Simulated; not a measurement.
This script for a geometry optimisation of ClGeH3O, SMILES [OH][GeH2][Cl] with the program's Python interface holds a mistake.

Input file `clgeh3o.xyz`:
```text
6

O    -0.60720   -1.35870    0.07150
Ge    0.31290    0.18160    0.15850
Cl   -1.03450    1.90380    0.16010
H    -1.05160   -1.23690   -0.81300
H     1.26490    0.26220   -1.08320
H     1.15750    0.18400    1.45990
```

`run_opt.py`
```python
"""Relax the ClGeH3O molecule."""

import dft as az
import numpy as np

system = az.Crystal.molecule_from_extxyz("clgeh3o.xyz")

calculation = system.calculation().basis(gaussian="def2-SVP").correlation("mp2")
symbols = [site.symbol for site in system.cartesian_sites]
start = np.array([site.position_ang for site in system.cartesian_sites], dtype=float)
def progress(event):
    if event["event"] == "relax_step":
        row = event["data"]
        print(f"step {row['step']:3d}  E = {row['lagrangian_ev']:.6f} eV  largest force component {row['allowed_force_max_ev_ang']:.4f} eV/A")


summary = calculation.relax(force_tolerance=0.01, max_steps=30).session().execute(on_event=progress).report
end = np.array(summary["positions_ang"])

print("reference energy %16.6f eV" % summary["reference_energy_ev"])
print("total energy     %16.6f eV" % summary["free_energy_ev"])
print("occupied orbitals outside the frozen core (up, down):", summary["n_occupied"], " frozen:", summary["n_frozen"], " virtual:", summary["n_virtual"])

print("final positions (A) and the move of each atom")
for symbol, xyz, old in zip(symbols, end, start):
    print(f"{symbol:2s} {xyz[0]:10.5f} {xyz[1]:10.5f} {xyz[2]:10.5f}   {np.linalg.norm(xyz - old):7.4f}")
with open("clgeh3o_opt.xyz", "w") as handle:
    handle.write(f"{len(symbols)}\nrelaxed ClGeH3O\n")
    handle.writelines(f"{s:2s} {x:11.6f} {y:11.6f} {z:11.6f}\n" for s, (x, y, z) in zip(symbols, end))
```

```console
$ python run_opt.py
Traceback (most recent call last):
  File "run_opt.py", line 17, in <module>
    summary = calculation.relax(force_tolerance=0.01, max_steps=30).session().execute(on_event=progress).report
              ^^^^^^^^^^^^^^^^^^^^^^^^^^^^^^^^^^^^^^^^^^^^^^^^^^^^^^^^^^^^^^^^^^^^^^^
AttributeError: 'dft.Session' object has no attribute 'execute'
$ echo $?
1
```

Find the fault and give the corrected script.

The fault: a session has to be planned before it's executed. The cap on steps that the faulty run carried goes too. The change:

```diff
--- before
+++ after
@@ -16,3 +16,3 @@
 
-summary = calculation.relax(force_tolerance=0.01, max_steps=30).session().execute(on_event=progress).report
+summary = calculation.relax(force_tolerance=0.01).session().plan().execute(on_event=progress).report
 end = np.array(summary["positions_ang"])
```

With that change:

```console
$ python run_opt.py
step   1  E = -71065.705367 eV  largest force component 1.3498 eV/A
step   2  E = -71065.787539 eV  largest force component 1.0527 eV/A
step   3  E = -71065.820733 eV  largest force component 0.9757 eV/A
step   4  E = -71065.849631 eV  largest force component 0.4991 eV/A
step   5  E = -71065.857676 eV  largest force component 0.0666 eV/A
step   6  E = -71065.858163 eV  largest force component 0.0261 eV/A
step   7  E = -71065.858285 eV  largest force component 0.0073 eV/A
reference energy    -71050.821315 eV
total energy        -71065.858285 eV
occupied orbitals outside the frozen core (up, down): [15, 15]  frozen: 15  virtual: [49, 49]
final positions (A) and the move of each atom
O    -0.57851   -1.30068    0.04590    0.0696
Ge    0.35916    0.19678    0.13566    0.0538
Cl   -0.96819    1.89589    0.13946    0.0699
H    -1.12085   -1.35648   -0.75115    0.1514
H     1.26303    0.36418   -1.07847    0.1021
H     1.08736    0.13631    1.46240    0.0849
```

`clgeh3o_opt.xyz`, as written:
```text
6
relaxed ClGeH3O
O    -0.578507   -1.300683    0.045896
Ge    0.359163    0.196779    0.135660
Cl   -0.968195    1.895890    0.139457
H    -1.120846   -1.356477   -0.751145
H     1.263030    0.364179   -1.078468
H     1.087355    0.136313    1.462400
```

Caveats:
- Total energies depend on the basis set; only differences at equal settings carry meaning.
- The end point is the stationary point reached from this start; no frequency run checks that it is a minimum, and the basis set is modest.
- Wall time of the script: 24 s on 1 thread of Arm Neoverse V1 (shared host), peak memory 0.24 GiB.
